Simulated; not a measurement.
# (001) slab of diamond Si, 9.5 Å thick as cut, bare faces

Wanted: surface relaxation, gap and band-edge positions (PBEsol and HSE06).

Method: density functional theory, PAW datasets, plane waves.

### 1 The starting cell

32 atoms (32 Si); a = 7.683 Å, b = 7.683 Å, c = 23.507 Å, α = 90.00°, β = 90.00°, γ = 90.00°. All atoms were shaken off their sites by about 0.02 Å along each axis.

Plan of the steps: (2) PBEsol relaxation at a 3×3×1 mesh, on 1 × NVIDIA H100 80GB HBM3 with 2 threads of AMD EPYC 7R13; (3) HSE06 single point at a 2×2×1 mesh, on 1 × NVIDIA H100 80GB HBM3 with 2 threads of AMD EPYC 7R13.

Coordinates:

```cif
data_structure
_symmetry_space_group_name_H-M 'P 1'
_symmetry_Int_Tables_number 1
_cell_length_a 7.6831
_cell_length_b 7.6831
_cell_length_c 23.5074
_cell_angle_alpha 90.000
_cell_angle_beta 90.000
_cell_angle_gamma 90.000
_cell_volume 1387.65
loop_
_atom_site_label
_atom_site_type_symbol
_atom_site_fract_x
_atom_site_fract_y
_atom_site_fract_z
_atom_site_occupancy
Si1 Si 0.99894 0.08973 0.28648 1
Si2 Si 0.99922 0.00067 0.52874 1
Si3 Si 0.50362 0.40998 0.28581 1
Si4 Si 0.49881 0.49929 0.52799 1
Si5 Si 0.24849 0.99688 0.35429 1
Si6 Si 0.24877 0.00170 0.58478 1
Si7 Si 0.75446 0.49693 0.35457 1
Si8 Si 0.75040 0.49628 0.58583 1
Si9 Si 0.99969 0.41014 0.31047 1
Si10 Si 0.00347 0.49830 0.52886 1
Si11 Si 0.49933 0.09083 0.31043 1
Si12 Si 0.49384 0.99633 0.52868 1
Si13 Si 0.25445 0.49514 0.35518 1
Si14 Si 0.25050 0.49905 0.58650 1
Si15 Si 0.74767 0.00061 0.35552 1
Si16 Si 0.74868 0.00264 0.58649 1
Si17 Si 0.24695 0.75253 0.41396 1
Si18 Si 0.24727 0.75254 0.64310 1
Si19 Si 0.74996 0.25147 0.41427 1
Si20 Si 0.75111 0.24305 0.64492 1
Si21 Si 0.99914 0.25161 0.47256 1
Si22 Si 0.00315 0.15825 0.71359 1
Si23 Si 0.50088 0.74820 0.47243 1
Si24 Si 0.49895 0.65989 0.71413 1
Si25 Si 0.24779 0.25171 0.41391 1
Si26 Si 0.25746 0.25402 0.64496 1
Si27 Si 0.75115 0.75116 0.41333 1
Si28 Si 0.74886 0.74634 0.64476 1
Si29 Si 0.99723 0.75103 0.47073 1
Si30 Si 0.99918 0.83870 0.68926 1
Si31 Si 0.50041 0.25339 0.47121 1
Si32 Si 0.49950 0.34209 0.68980 1
```

### 2 PBEsol relaxation in the fixed cell

Input file in.yaml:

```yaml
crystal:
  lattice:
    - [5.432790, 5.432790, 0.000000]
    - [-5.432790, 5.432790, 0.000000]
    - [0.000000, 0.000000, 23.507382]
  atoms:
    - { symbol: Si, position: [0.998941, 0.089729, 0.286476] }
    - { symbol: Si, position: [0.999218, 0.000666, 0.528741] }
    - { symbol: Si, position: [0.503621, 0.409985, 0.285807] }
    - { symbol: Si, position: [0.498813, 0.499289, 0.527987] }
    - { symbol: Si, position: [0.248492, 0.996884, 0.354292] }
    - { symbol: Si, position: [0.248767, 0.001702, 0.584785] }
    - { symbol: Si, position: [0.754457, 0.496933, 0.354568] }
    - { symbol: Si, position: [0.750398, 0.496277, 0.585833] }
    - { symbol: Si, position: [0.999688, 0.410144, 0.310467] }
    - { symbol: Si, position: [0.003472, 0.498305, 0.528857] }
    - { symbol: Si, position: [0.499329, 0.090832, 0.310426] }
    - { symbol: Si, position: [0.493839, 0.996331, 0.528682] }
    - { symbol: Si, position: [0.254446, 0.495138, 0.355180] }
    - { symbol: Si, position: [0.250497, 0.499053, 0.586503] }
    - { symbol: Si, position: [0.747668, 0.000611, 0.355523] }
    - { symbol: Si, position: [0.748679, 0.002642, 0.586487] }
    - { symbol: Si, position: [0.246953, 0.752530, 0.413955] }
    - { symbol: Si, position: [0.247272, 0.752540, 0.643098] }
    - { symbol: Si, position: [0.749959, 0.251474, 0.414267] }
    - { symbol: Si, position: [0.751114, 0.243051, 0.644922] }
    - { symbol: Si, position: [0.999136, 0.251607, 0.472558] }
    - { symbol: Si, position: [0.003151, 0.158254, 0.713590] }
    - { symbol: Si, position: [0.500882, 0.748199, 0.472432] }
    - { symbol: Si, position: [0.498955, 0.659893, 0.714133] }
    - { symbol: Si, position: [0.247792, 0.251710, 0.413914] }
    - { symbol: Si, position: [0.257461, 0.254019, 0.644963] }
    - { symbol: Si, position: [0.751154, 0.751157, 0.413331] }
    - { symbol: Si, position: [0.748864, 0.746336, 0.644762] }
    - { symbol: Si, position: [0.997234, 0.751027, 0.470729] }
    - { symbol: Si, position: [0.999176, 0.838703, 0.689261] }
    - { symbol: Si, position: [0.500410, 0.253386, 0.471210] }
    - { symbol: Si, position: [0.499504, 0.342090, 0.689804] }
kpoints:
  mp_grid: { grid: [3, 3, 1] }
hamiltonian:
  xc: pbesol
scf:
  occupations: { method: fermi_dirac, width: 0.01 }
relax:
  f_tol: 0.03
  max_steps: 80
  escape_saddle: false
  adjacent_minimum: "off"
output:
  forces: true
  eigenvalues: true
  populations: true
```

Command:

```
> dft run in.yaml --threads 2 --pin off --max-ram 30400MiB --runs-dir r --events-out ev --progress --plain --backend cuda --devices 0, --max-vram 18GiB
```

The program printed:

```text
Pseudopotentials: kind: paw
Functional definition: PBEsol
  exchange = pbesol_x
  correlation = pbesol_c
Crystal: 32 atoms, lattice volume = 1387.651 Å³
Basis set: ecut = 420 eV, 27195 PW (Γ), exchange–correlation on 108×108×320 points (8 copies of the dense FFT grid, shifted against one another)
Bands: 96, of which v1, the nominal top of the filled ones, is band 64 counted from 1 (63 counted from 0)
Symmetry: 1 space group operations
Space group: P1 (ITA 1), of the structure as read, at distance tolerance 1.1e-4 Å
k-points: 5 of 9 (time reversal used)
Non-local potential: Si, projectors of the file, l = 0: 2, l = 1: 2, l = 2: 2
PAW form: soft (Blöchl's): semilocal exchange-correlation on the pseudo side does not see the compensation charge
PAW frozen core: Si, regenerated for the run's functional, and the local potential with it (the file was generated under x = pbe(κ = 0.804, μ = 0.2195149727645171), c = pbe(β = 0.06672455060314922))
PAW one-centre angular grid: Si, 110 points (default); XC on 64 Gauss nodes
Initial density: superposition of atomic densities (neutral atoms: chi_scale 0, normalization atom), corrected by the library's trained network
Initial wavefunctions: pseudopotential atomic-orbital guess
Functional: x = pbesol(κ = 0.804, μ = 0.12345679012345678), c = pbesol(β = 0.046)
SCF iter   1: F=—  HF=-19874.789436 eV  |F-HF|=—  |Δ(HF+E_count)|=         —  Δρ=4.35e-3  dr2=8.91e-1  ethr=1.77e-3  ⟨swp⟩=8.4  Hψ=2749  notcnv=0  defer=48
preconditioner: auto → LDOS  [insulator: Δε(μ)=0.052 eV  Ē_g=7.252 eV  σ=0.010 eV  W_gap=0.83  n_scr=144 (ndim 8)  ℏωp=11.3 eV  f_vac=0.439  D(μ)=5.39/eV (n_scr^D=10)  ε∞_Penn≈3.4  β→1.0]
SCF iter   2: F=—  HF=-19874.674335 eV  |F-HF|=—  |Δ(HF+E_count)|=   1.15e-1  Δρ=1.97e-3  dr2=2.22e-1  ethr=6.96e-4  ⟨swp⟩=3.8  Hψ=842  notcnv=0  defer=134
SCF iter   3: F=—  HF=-19874.647525 eV  |F-HF|=—  |Δ(HF+E_count)|=   2.68e-2  Δρ=6.77e-4  dr2=2.49e-2  ethr=1.74e-4  ⟨swp⟩=3.0  Hψ=597  notcnv=0  defer=134
SCF iter   4: F=—  HF=-19874.644405 eV  |F-HF|=—  |Δ(HF+E_count)|=   3.12e-3  Δρ=2.90e-4  dr2=5.35e-3  ethr=1.95e-5  ⟨swp⟩=3.0  Hψ=647  notcnv=0  defer=134
SCF iter   5: F=—  HF=-19874.644659 eV  |F-HF|=—  |Δ(HF+E_count)|=   2.54e-4  Δρ=1.39e-4  dr2=1.34e-3  ethr=4.18e-6  ⟨swp⟩=2.6  Hψ=767  notcnv=0  defer=134
SCF iter   6: F=—  HF=-19874.644578 eV  |F-HF|=—  |Δ(HF+E_count)|=   8.13e-5  Δρ=7.47e-5  dr2=3.48e-4  ethr=1.04e-6  ⟨swp⟩=2.6  Hψ=601  notcnv=0  defer=134
SCF iter   7: F=—  HF=-19874.644550 eV  |F-HF|=—  |Δ(HF+E_count)|=   2.80e-5  Δρ=4.26e-5  dr2=1.12e-4  ethr=2.72e-7  ⟨swp⟩=3.0  Hψ=604  notcnv=0  defer=134
SCF iter   8: F=—  HF=-19874.644541 eV  |F-HF|=—  |Δ(HF+E_count)|=   8.97e-6  Δρ=2.08e-5  dr2=2.52e-5  ethr=8.75e-8  ⟨swp⟩=2.6  Hψ=566  notcnv=0  defer=134
SCF iter   9: F=-19874.644536 eV  HF=-19874.644540 eV  |F-HF|=3.53e-6  |Δ(HF+E_count)|=   1.39e-6  Δρ=1.09e-5  dr2=5.69e-6  ethr=1.76e-8  ⟨swp⟩=21.2  Hψ=3330  notcnv=0
SCF 1 converged in 9 iterations: F = -19874.644536 eV  dr2 = 5.69e-6
relax step   1: F+E_penalty+E_count = -19874.64453599 eV  Δ(F+E_penalty+E_count) = +0.000e0 eV  max|allowed force component| = 1.963e0 eV/Å  Δτ_max = 0.0000 Å  (9 SCF iters, dr2 threshold 2.25e-5 eV, accepted)
Initial density: handed on by an earlier stage of this run
Initial wavefunctions: those handed on with the density
iter 1 solved again at ethr=6.60e-4 eV; its pass at ethr=3.10e-3 eV (dr2=8.45e-1 eV) is discarded
SCF iter   1: F=—  HF=-19876.949302 eV  |F-HF|=—  |Δ(HF+E_count)|=         —  Δρ=5.41e-3  dr2=8.49e-1  ethr=6.60e-4  ⟨swp⟩=1.0  Hψ=1729  notcnv=0  defer=132
preconditioner: auto → LDOS  [insulator: Δε(μ)=0.197 eV  Ē_g=7.357 eV  σ=0.010 eV  W_gap=0.73  n_scr=144 (ndim 8)  ℏωp=11.3 eV  f_vac=0.455  D(μ)=16.63/eV (n_scr^D=74)  ε∞_Penn≈3.3  β→1.0]
SCF iter   2: F=—  HF=-19876.923842 eV  |F-HF|=—  |Δ(HF+E_count)|=   2.55e-2  Δρ=3.88e-3  dr2=6.37e-1  ethr=6.60e-4  ⟨swp⟩=3.0  Hψ=683  notcnv=0  defer=132
SCF iter   3: F=—  HF=-19876.775093 eV  |F-HF|=—  |Δ(HF+E_count)|=   1.49e-1  Δρ=8.17e-4  dr2=4.70e-2  ethr=4.97e-4  ⟨swp⟩=3.0  Hψ=709  notcnv=0  defer=132
SCF iter   4: F=—  HF=-19876.770751 eV  |F-HF|=—  |Δ(HF+E_count)|=   4.34e-3  Δρ=3.18e-4  dr2=8.02e-3  ethr=3.67e-5  ⟨swp⟩=2.0  Hψ=688  notcnv=0  defer=132
SCF iter   5: F=—  HF=-19876.770146 eV  |F-HF|=—  |Δ(HF+E_count)|=   6.05e-4  Δρ=1.67e-4  dr2=2.20e-3  ethr=6.27e-6  ⟨swp⟩=2.2  Hψ=713  notcnv=0  defer=132
SCF iter   6: F=—  HF=-19876.769944 eV  |F-HF|=—  |Δ(HF+E_count)|=   2.01e-4  Δρ=8.13e-5  dr2=4.09e-4  ethr=1.72e-6  ⟨swp⟩=2.4  Hψ=632  notcnv=0  defer=132
SCF iter   7: F=—  HF=-19876.769918 eV  |F-HF|=—  |Δ(HF+E_count)|=   2.57e-5  Δρ=5.03e-5  dr2=1.79e-4  ethr=3.20e-7  ⟨swp⟩=2.6  Hψ=545  notcnv=0  defer=132
SCF iter   8: F=-19876.769836 eV  HF=-19876.769909 eV  |F-HF|=7.27e-5  |Δ(HF+E_count)|=   9.26e-6  Δρ=3.14e-5  dr2=8.31e-5  ethr=7.81e-8  ⟨swp⟩=19.2  Hψ=3639  notcnv=0
[... from here the SCF cycle lines were not kept, up to the last twenty ...]
relax step   2: F+E_penalty+E_count = -19876.76983643 eV  Δ(F+E_penalty+E_count) = -2.125e0 eV  max|allowed force component| = 9.020e-1 eV/Å  Δτ_max = 0.1948 Å  (8 SCF iters, dr2 threshold 1.00e-4 eV, accepted)
preconditioner: auto → LDOS  [insulator: Δε(μ)=0.099 eV  Ē_g=7.413 eV  σ=0.010 eV  W_gap=0.98  n_scr=144 (ndim 8)  ℏωp=11.3 eV  f_vac=0.462  D(μ)=0.58/eV (n_scr^D=2)  ε∞_Penn≈3.3  β→1.0]
relax step   3: F+E_penalty+E_count = -19877.49414201 eV  Δ(F+E_penalty+E_count) = -7.243e-1 eV  max|allowed force component| = 2.460e-1 eV/Å  Δτ_max = 0.1946 Å  (7 SCF iters, dr2 threshold 5.09e-5 eV, accepted)
preconditioner: auto → LDOS  [insulator: Δε(μ)=0.081 eV  Ē_g=7.463 eV  σ=0.010 eV  W_gap=0.96  n_scr=144 (ndim 8)  ℏωp=11.3 eV  f_vac=0.470  D(μ)=1.46/eV (n_scr^D=2)  ε∞_Penn≈3.3  β→1.0]
SCF 4 converged in 7 iterations: F = -19877.610552 eV  dr2 = 1.22e-6
relax step   4: F+E_penalty+E_count = -19877.61055152 eV  Δ(F+E_penalty+E_count) = -1.164e-1 eV  max|allowed force component| = 1.597e-1 eV/Å  Δτ_max = 0.1771 Å  (7 SCF iters, dr2 threshold 4.50e-6 eV, accepted)
SCF iter   1: F=—  HF=-19877.639440 eV  |F-HF|=—  |Δ(HF+E_count)|=         —  Δρ=1.27e-3  dr2=3.38e-2  ethr=1.87e-4  ⟨swp⟩=3.0  Hψ=968  notcnv=0  defer=133
preconditioner: auto → Resta (q_TF=auto, 1.834 Å⁻¹)  ε∞=3.3  [insulator: Δε(μ)=0.141 eV  Ē_g=7.430 eV  σ=0.010 eV  W_gap=1.00  n_scr=144 (ndim 8)  ℏωp=11.3 eV  f_vac=0.464  D(μ)=0.07/eV (n_scr^D=0)  ε∞_Penn≈3.3  vacuum switching on, ρ_ref=4.0e-3 e/Å³]
SCF iter   2: F=—  HF=-19877.635590 eV  |F-HF|=—  |Δ(HF+E_count)|=   3.85e-3  Δρ=5.93e-4  dr2=1.23e-2  ethr=2.64e-5  ⟨swp⟩=3.2  Hψ=677  notcnv=0  defer=133
SCF iter   3: F=—  HF=-19877.633892 eV  |F-HF|=—  |Δ(HF+E_count)|=   1.70e-3  Δρ=3.88e-4  dr2=3.70e-3  ethr=9.62e-6  ⟨swp⟩=3.0  Hψ=534  notcnv=0  defer=133
SCF iter   4: F=—  HF=-19877.633066 eV  |F-HF|=—  |Δ(HF+E_count)|=   8.26e-4  Δρ=7.56e-5  dr2=2.79e-4  ethr=2.89e-6  ⟨swp⟩=2.0  Hψ=579  notcnv=0  defer=133
SCF iter   5: F=—  HF=-19877.633896 eV  |F-HF|=—  |Δ(HF+E_count)|=   8.30e-4  Δρ=3.69e-5  dr2=3.47e-4  ethr=2.18e-7  ⟨swp⟩=2.0  Hψ=587  notcnv=0  defer=133
SCF iter   6: F=—  HF=-19877.633869 eV  |F-HF|=—  |Δ(HF+E_count)|=   2.64e-5  Δρ=1.49e-5  dr2=9.57e-6  ethr=2.18e-7  ⟨swp⟩=1.6  Hψ=453  notcnv=0  defer=133
SCF iter   7: F=-19877.633872 eV  HF=-19877.633872 eV  |F-HF|=4.26e-7  |Δ(HF+E_count)|=   2.47e-6  Δρ=6.39e-6  dr2=1.49e-6  ethr=1.48e-9  ⟨swp⟩=16.8  Hψ=3220  notcnv=0
SCF 5 converged in 7 iterations: F = -19877.633872 eV  dr2 = 1.49e-6
relax step   5: F+E_penalty+E_count = -19877.63387219 eV  Δ(F+E_penalty+E_count) = -2.332e-2 eV  max|allowed force component| = 4.368e-2 eV/Å  Δτ_max = 0.0541 Å  (7 SCF iters, dr2 threshold 1.90e-6 eV, accepted)
SCF iter   1: F=—  HF=-19877.636495 eV  |F-HF|=—  |Δ(HF+E_count)|=         —  Δρ=3.53e-4  dr2=1.69e-3  ethr=1.99e-5  ⟨swp⟩=3.0  Hψ=1204  notcnv=0  defer=130
preconditioner: auto → Resta (q_TF=auto, 1.834 Å⁻¹)  ε∞=3.3  [insulator: Δε(μ)=0.140 eV  Ē_g=7.428 eV  σ=0.010 eV  W_gap=1.00  n_scr=144 (ndim 8)  ℏωp=11.3 eV  f_vac=0.464  D(μ)=0.08/eV (n_scr^D=0)  ε∞_Penn≈3.3  vacuum switching on, ρ_ref=4.0e-3 e/Å³]
SCF iter   2: F=—  HF=-19877.636170 eV  |F-HF|=—  |Δ(HF+E_count)|=   3.26e-4  Δρ=1.76e-4  dr2=3.15e-4  ethr=1.32e-6  ⟨swp⟩=1.2  Hψ=618  notcnv=0  defer=130
SCF iter   3: F=—  HF=-19877.635492 eV  |F-HF|=—  |Δ(HF+E_count)|=   6.78e-4  Δρ=4.13e-5  dr2=8.37e-5  ethr=2.46e-7  ⟨swp⟩=2.6  Hψ=604  notcnv=0  defer=130
SCF iter   4: F=—  HF=-19877.635851 eV  |F-HF|=—  |Δ(HF+E_count)|=   3.59e-4  Δρ=1.64e-5  dr2=4.10e-5  ethr=6.54e-8  ⟨swp⟩=2.0  Hψ=529  notcnv=0  defer=130
SCF iter   5: F=—  HF=-19877.635847 eV  |F-HF|=—  |Δ(HF+E_count)|=   3.31e-6  Δρ=6.42e-6  dr2=3.72e-6  ethr=3.20e-8  ⟨swp⟩=2.0  Hψ=445  notcnv=0  defer=130
SCF iter   6: F=—  HF=-19877.635847 eV  |F-HF|=—  |Δ(HF+E_count)|=   2.74e-7  Δρ=3.34e-6  dr2=6.28e-7  ethr=2.91e-9  ⟨swp⟩=2.0  Hψ=646  notcnv=0  defer=130
SCF iter   7: F=-19877.635847 eV  HF=-19877.635847 eV  |F-HF|=2.64e-8  |Δ(HF+E_count)|=   1.56e-8  Δρ=1.70e-6  dr2=6.24e-8  ethr=7.81e-11  ⟨swp⟩=13.0  Hψ=2897  notcnv=0
SCF 6 converged in 7 iterations: F = -19877.635847 eV  dr2 = 6.24e-8
relax step   6: F+E_penalty+E_count = -19877.63584700 eV  Δ(F+E_penalty+E_count) = -1.975e-3 eV  max|allowed force component| = 1.715e-2 eV/Å  Δτ_max = 0.0168 Å  (7 SCF iters, accepted)
SCF converged after 7 iterations
Free energy (F): -19877.635847 eV
Harris-Foulkes:  -19877.635847 eV  (|F-HF|=2.64e-8)
Internal energy: -19877.635782 eV  (E = F + TS)
E sigma→0 (E₀):  -19877.635815 eV
Entropy (-TS):   -0.000065 eV (-0.002 meV/atom)
Fermi energy:    0.071913 eV
--- Per-component energies (eV) ---
  E_band       = -594.455817
  E_kinetic    = 1270.677717
  E_local      = -30601.423715  (includes V_loc(G=0)·N_el)
  E_nonlocal   = 832.434618
  E_hartree    = 14731.464569
  E_xc         = -1739.607277
  E_vxc        = -1484.408890  (∫ρ·V_xc dr)
  E_paw        = -15961.685131  (= ΣΔE_a)
  E_vpaw       = -74.659567  (= ΣTr[D̂ρ^β])
  E_aug_tail   = 0.000198  (compensation charges beyond the density's cutoff)
  E_ewald      = 11589.493297
  E_core_change = 1.009941  (= ΣΔE_core)
  E_smearing   = -0.000065  (= −TS)
  E_closure    = 0.000000  (closes the sum)
  Σ components = -19877.635847   (vs F -19877.635847, Δ=0.00e0)
--- Forces (eV/Å), atoms counted from 1 ---
  atom   1  Si     0.01134566    -0.01163753    -0.00780036
  atom   2  Si     0.00753735    -0.00755876     0.00116161
  atom   3  Si     0.00047216    -0.00093358     0.01715453
  atom   4  Si     0.00337238     0.00016134     0.00098494
  atom   5  Si    -0.00738292     0.00616742     0.00826083
  atom   6  Si    -0.00456209     0.00148777     0.00456024
  atom   7  Si     0.00320069    -0.00284824     0.00556483
  atom   8  Si    -0.00045335     0.00254802     0.00292725
  atom   9  Si     0.00121679     0.00769355     0.00060105
  atom  10  Si    -0.00401459     0.00365657     0.00612716
  atom  11  Si     0.00220729     0.00648723    -0.00059660
  atom  12  Si    -0.00126525     0.00010305     0.00203032
  atom  13  Si     0.00142047     0.00268141    -0.00503091
  atom  14  Si    -0.00061204     0.00690406     0.00366787
  atom  15  Si    -0.00387359     0.00564605     0.00114305
  atom  16  Si    -0.00265935     0.00589808     0.00276455
  atom  17  Si    -0.00050425    -0.00035802    -0.00379154
  atom  18  Si     0.00405815    -0.00312069    -0.00135604
  atom  19  Si    -0.00343343    -0.00557635    -0.00445057
  atom  20  Si     0.00262675    -0.00232282    -0.00776078
  atom  21  Si    -0.00207747    -0.00087990     0.00157948
  atom  22  Si    -0.00538882     0.00304054    -0.00551969
  atom  23  Si     0.00121127    -0.00403504    -0.00073935
  atom  24  Si     0.00245642    -0.00026437     0.00816971
  atom  25  Si    -0.00112478    -0.01017976    -0.00528549
  atom  26  Si     0.00471055    -0.00580919     0.00022898
  atom  27  Si    -0.00081504     0.00190798    -0.00331053
  atom  28  Si     0.00097937    -0.00408516    -0.00442526
  atom  29  Si    -0.00274316     0.00409016    -0.00129877
  atom  30  Si    -0.00207981     0.00522414    -0.00438526
  atom  31  Si    -0.00226396    -0.00015036    -0.00360368
  atom  32  Si    -0.00156861    -0.00393175    -0.00757371
  max |Σ_I F_I| component: 7.23e-6 eV/Å
--- Band table (eV; the first three rows and the last of 5) ---
  k-point 0: bands = [... 52 lower levels ..., "-1.1028", "-1.0114", "-1.0066", "-0.8437", "-0.7684", "-0.5958", "-0.5132", "-0.4919", "-0.1679", "-0.1280", "-0.1256", "-0.0850", "0.1350", "0.2568", "0.8603", "1.1316", "1.2983", "1.3860", "1.4392", "1.6269", "1.7756", "1.7871", "1.9754", "2.0042", ... 20 higher levels ...]
  k-point 1: bands = [... 52 lower levels ..., "-1.4282", "-1.3687", "-1.2340", "-1.0175", "-0.8788", "-0.7385", "-0.5863", "-0.3812", "-0.3642", "-0.2148", "-0.1996", "-0.0954", "0.2922", "0.5507", "0.9606", "1.2321", "1.5527", "1.6110", "1.8103", "2.0368", "2.1580", "2.2266", "2.2896", "2.3568", ... 20 higher levels ...]
  k-point 2: bands = [... 52 lower levels ..., "-1.4457", "-1.2841", "-1.1793", "-1.0659", "-0.9257", "-0.8000", "-0.5250", "-0.4961", "-0.4852", "-0.2306", "-0.1752", "-0.1228", "0.5495", "0.8531", "1.0353", "1.2270", "1.3541", "1.8405", "1.8588", "1.9504", "2.0146", "2.0546", "2.2715", "2.4381", ... 20 higher levels ...]
  k-point 4: bands = [... 52 lower levels ..., "-1.6051", "-1.5160", "-1.3574", "-1.2458", "-1.1232", "-1.0041", "-0.8948", "-0.8647", "-0.4159", "-0.2100", "-0.1291", "-0.0044", "0.8095", "1.0606", "1.2277", "1.2702", "1.7521", "1.9594", "2.1676", "2.3176", "2.3800", "2.4583", "2.6008", "2.6832", ... 20 higher levels ...]
--- Relaxed structure (6 steps of the walk, 6 accepted, 0 SCFs on fresh bases) ---
  F+E_penalty+E_count = -19877.63584700 eV   max|allowed force component| = 1.715e-2 eV/Å
  atoms:
    - { symbol: Si, position: [0.9990979622491474, 0.07548455044960195, 0.292381628379838] }
    - { symbol: Si, position: [1.0002029290248244, -0.016739828858438943, 0.534209653860179] }
[... 30 atoms left out; the next input holds them all, rounded ...]
--- Löwdin populations: 32 sites ---
  site symbol       q [e]
     0     Si      4.0968
     1     Si      3.9572
     2     Si      4.0918
     3     Si      3.9552
     4     Si      3.9544
     5     Si      3.9382
     6     Si      3.9597
     7     Si      3.9380
     8     Si      3.7771
     9     Si      3.9923
    10     Si      3.7775
    11     Si      3.9932
    12     Si      3.9538
    13     Si      3.9375
    14     Si      3.9568
    15     Si      3.9378
    16     Si      3.9519
    17     Si      3.9648
    18     Si      3.9383
    19     Si      3.9642
    20     Si      3.9851
    21     Si      4.0690
    22     Si      3.9554
    23     Si      4.0636
    24     Si      3.9401
    25     Si      3.9643
    26     Si      3.9513
    27     Si      3.9649
    28     Si      3.9534
    29     Si      3.8036
    30     Si      3.9845
    31     Si      3.8073
  spilling = 0.011885 (of n_electrons = 128.000000)
```

It took 12 s on 1 × NVIDIA H100 80GB HBM3 with 2 threads of AMD EPYC 7R13, shared host; peak host memory 1.4 GiB.

Recorded steps of the relaxation:

| accepted step | energy change (eV) | largest force component (eV/Å) | SCF cycles |
| --- | --- | --- | --- |
| 1 | 0.000 | 1.963 | 9 |
| 2 | -2.125 | 0.902 | 8 |
| 3 | -2.850 | 0.246 | 7 |
| 4 | -2.966 | 0.160 | 7 |
| 5 | -2.989 | 0.044 | 7 |
| 6 | -2.991 | 0.017 | 7 |

Largest shifts, less the median shift:

| atom | shift (Å) | dx | dy | dz |
| --- | --- | --- | --- | --- |
| Si32 | 0.503 | -0.205 | 0.188 | -0.420 |
| Si30 | 0.494 | -0.252 | 0.234 | -0.354 |
| Si9 | 0.478 | 0.248 | -0.241 | 0.330 |
| Si11 | 0.454 | -0.227 | 0.206 | 0.335 |
| Si22 | 0.279 | -0.104 | 0.047 | -0.255 |
| Si24 | 0.189 | -0.016 | 0.003 | -0.188 |
| Si26 | 0.184 | -0.091 | -0.151 | -0.051 |
| Si3 | 0.181 | -0.064 | 0.031 | 0.166 |

Bond lengths by pair after relaxation (within a distance cut, which drops stretched bonds):

| pair | count | mean (Å) | spread (Å) | least | most |
| --- | --- | --- | --- | --- | --- |
| Si–Si | 60 | 2.361 | 0.024 | 2.318 | 2.407 |

Top filled level -0.004 eV, lowest empty level 0.135 eV: 0.14 eV apart at a 3×3×1 mesh.

The top filled level lies 5.12 eV and the lowest empty level 4.98 eV below the vacuum level.

(Continued in part 2 of 2.)
